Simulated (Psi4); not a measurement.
**C2H6FIn (SMILES C[CH](F)[InH2]): M06-L/def2-TZVP (density fitting, core potential, sweep point 3)**

Aim: the vertical ionisation energy of C2H6FIn at M06-L/def2-TZVP (density fitting, core potential, sweep point 3), from 2 runs. Input form: a Python script.

The results are computed with Psi4 1.11.

## (1) The molecule

The species is C2H6FIn (10 atoms), meant as a singlet with charge 0. SMILES: `C[CH](F)[InH2]`. Geometry: relaxed at PBE0-D4/def2-TZVP.

Bond lengths: C1–C2 1.503 Å, C2–F3 1.414 Å, C2–In4 2.197 Å, C1–H5 1.095 Å, C1–H6 1.092 Å, C1–H7 1.094 Å, C2–H8 1.094 Å, In4–H9 1.729 Å, In4–H10 1.726 Å. Some angles: C1–C2–F3 108.7°, C1–C2–In4 116.7°, F3–C2–In4 102.3°, C1–C2–H8 110.5°, F3–C2–H8 105.8°, In4–C2–H8 111.9°, C2–C1–H5 111.0°, C2–C1–H6 111.9°, C2–C1–H7 109.8°, C2–In4–H9 117.1°.

## (2) The energy at M06-L/def2-TZVP (density fitting, core potential, sweep point 3)

Contents of c2h6fin.py:

```python
import psi4

psi4.set_memory(1600000000)
psi4.set_num_threads(1)
psi4.core.set_output_file('output.dat', False)

m = psi4.geometry("""
C     -0.140800     1.253600    -0.575200
C      0.633800     0.180000     0.137200
F      0.870200     0.597100     1.467800
In    -0.385200    -1.745500     0.423800
H      0.391300     2.210500    -0.541500
H     -1.131900     1.397600    -0.139100
H     -0.271900     0.979300    -1.626600
H      1.621200     0.055100    -0.315800
H     -2.079900    -1.696200     0.762700
H      0.493100    -3.231500     0.406600
units angstrom
symmetry c1
""")

psi4.set_options({
    'basis': 'def2-TZVP',
    'puream': True,
    'scf_type': 'df',
    'dft_radial_points': 99,
    'dft_spherical_points': 590,
})

E, wfn = psi4.energy("m06-l", molecule=m, return_wfn=True)
print(f'm06-l energy: {E:.10f} Eh')
```

The run is started by

```sh
$ python c2h6fin.py
```

output.dat:

```text
[...]
    !!!  WARNING: ECP capability is in beta. Please check occupations closely.  !!!
[...]
  Running in c1 symmetry.
[...]
  Nuclear repulsion =  190.900305887032346
[...]
  Multiplicity = 1
[...]
  Nalpha       = 24
  Nbeta        = 24
[...]
    Number of basis functions: 179
[...]
   @DF-RKS iter   1:  -369.45479102924151   -7.41918e-01   5.52819e-03 DIIS/ADIIS
[...]
   @DF-RKS iter  10:  -369.93663108123036   -6.28741e-08   5.64522e-07 DIIS
[...]
    Orbital Energies [Eh]
    ---------------------
    Doubly Occupied:
       1A    -24.472771     2A    -10.107777     3A    -10.048655
       4A     -4.577181     5A     -3.004237     6A     -2.987897
       7A     -2.987490     8A     -1.155228     9A     -0.727635
      10A     -0.711424    11A     -0.705766    12A     -0.705174
      13A     -0.700427    14A     -0.694548    15A     -0.571130
      16A     -0.450132    17A     -0.428380    18A     -0.408819
      19A     -0.367791    20A     -0.358224    21A     -0.346324
      22A     -0.298982    23A     -0.263606    24A     -0.217249
[...]
  @DF-RKS Final Energy:  -369.93663108123036
   => Energetics <=
    Nuclear Repulsion Energy =            190.9003058870323457
    One-Electron Energy =                -960.8811201746914321
    Two-Electron Energy =                 440.4966814103325987
    DFT Exchange-Correlation Energy =     -40.4524982039038719
    Empirical Dispersion Energy =           0.0000000000000000
    VV10 Nonlocal Energy =                  0.0000000000000000
    Total Energy =                       -369.9366310812303595
[...]
 Multipole Moments:
 ------------------------------------------------------------------------------------
     Multipole            Electronic (a.u.)      Nuclear  (a.u.)        Total (a.u.)
 ------------------------------------------------------------------------------------
 L = 1.  Multiply by 2.5417464519 to convert [e a0] to [Debye]
 Dipole X            :        -15.9115383           15.8684923           -0.0430460
 Dipole Y            :        -51.9758965           51.9318462           -0.0440503
 Dipole Z            :          3.9277154           -4.5829007           -0.6551854
 Magnitude           :                                                    0.6580739
[...]
```

The script printed:

```text
m06-l energy: -369.9366310812 Eh
```

It took 2.7 min on 1 thread of Intel Xeon Platinum 8259CL at 2.50GHz (Skylake/Cascade Lake), shared host; peak memory 1.3 GiB.

## (3) The doublet cation at the same level

Contents of run.py:

```python
import psi4

psi4.set_memory('1600 MB')
psi4.set_num_threads(1)
psi4.set_output_file('c2h6fin.out', False)

geom = psi4.geometry("""
1 2
C     -0.140800     1.253600    -0.575200
C      0.633800     0.180000     0.137200
F      0.870200     0.597100     1.467800
In    -0.385200    -1.745500     0.423800
H      0.391300     2.210500    -0.541500
H     -1.131900     1.397600    -0.139100
H     -0.271900     0.979300    -1.626600
H      1.621200     0.055100    -0.315800
H     -2.079900    -1.696200     0.762700
H      0.493100    -3.231500     0.406600
units angstrom
symmetry c1
""")

options = {'basis': 'def2-TZVP', 'reference': 'uks', 'puream': True, 'scf_type': 'df', 'dft_radial_points': 99, 'dft_spherical_points': 590, 'maxiter': 100}
psi4.set_options(options)

E = psi4.energy('m06-l', molecule=geom)
print(f'total energy {E:.8f} hartree = {E * 27.211386:.5f} eV')
```

The run is started by

```sh
$ python run.py
```

c2h6fin.out:

```text
[...]
    !!!  WARNING: ECP capability is in beta. Please check occupations closely.  !!!
[...]
  Running in c1 symmetry.
[...]
  Nuclear repulsion =  190.900305887032346
[...]
  Multiplicity = 2
[...]
  Nalpha       = 24
  Nbeta        = 23
[...]
    Number of basis functions: 179
[...]
   @DF-UKS iter   1:  -369.20107518345532   -4.88202e-01   5.23058e-03 DIIS/ADIIS
[...]
   @DF-UKS iter  12:  -369.61251918601732   -3.32110e-08   3.94654e-07 DIIS
[...]
   @S^2 Observed:                7.542231106E-01
[...]
    Orbital Energies [Eh]
    ---------------------
    Alpha Occupied:
       1A    -24.731717     2A    -10.384079     3A    -10.258582
       4A     -4.810880     5A     -3.234772     6A     -3.227237
       7A     -3.218351     8A     -1.404931     9A     -0.970084
      10A     -0.941837    11A     -0.939207    12A     -0.936140
      13A     -0.932614    14A     -0.927900    15A     -0.807752
      16A     -0.694119    17A     -0.674647    18A     -0.643197
      19A     -0.583710    20A     -0.577282    21A     -0.559359
      22A     -0.534670    23A     -0.476341    24A     -0.470743
    Alpha Virtual:
      25A     -0.271820    26A     -0.224883    27A     -0.148171
[...]
  @DF-UKS Final Energy:  -369.61251918601732
   => Energetics <=
    Nuclear Repulsion Energy =            190.9003058870323457
    One-Electron Energy =                -949.7917466652135090
    Two-Electron Energy =                 429.4069355596616333
    DFT Exchange-Correlation Energy =     -40.1280139674977789
    Empirical Dispersion Energy =           0.0000000000000000
    VV10 Nonlocal Energy =                  0.0000000000000000
    Total Energy =                       -369.6125191860173231
[...]
 Multipole Moments:
 ------------------------------------------------------------------------------------
     Multipole            Electronic (a.u.)      Nuclear  (a.u.)        Total (a.u.)
 ------------------------------------------------------------------------------------
 L = 1.  Multiply by 2.5417464519 to convert [e a0] to [Debye]
 Dipole X            :        -15.6446519           15.8684923            0.2238403
 Dipole Y            :        -51.1184151           51.9318462            0.8134311
 Dipole Z            :          3.6255473           -4.5829007           -0.9573534
 Magnitude           :                                                    1.2760487
[...]
```

Standard output:

```text
total energy -369.61251919 hartree = -10057.66893 eV
```

It took 4 min on 1 thread of Intel Xeon Platinum 8259CL at 2.50GHz (Skylake/Cascade Lake), shared host; peak memory 1.3 GiB.

## (4) Results

Level: M06-L/def2-TZVP (density fitting, core potential, sweep point 3).

| quantity | value |
| --- | --- |
| singlet C2H6FIn: total energy | -369.93663 Eh |
| singlet C2H6FIn: dipole moment | 1.67 D |
| singlet C2H6FIn: HOMO energy | -5.91 eV |
| singlet C2H6FIn: LUMO energy | -2.05 eV |
| singlet C2H6FIn: HOMO–LUMO gap | 3.86 eV |
| doublet cation: total energy | -369.61252 Eh |
| doublet cation: HOMO energy (highest over α and β) | -12.54 eV |
| doublet cation: LUMO energy (lowest over α and β) | -11.60 eV |
| doublet cation: ⟨S²⟩ | 0.754 |
| vertical ionisation energy (to the doublet cation) | 8.820 eV |

In words: The vertical ionisation energy comes to 8.82 eV (851 kJ/mol). The negative HOMO energy of the first species, 5.91 eV, lies 2.91 eV below that difference.
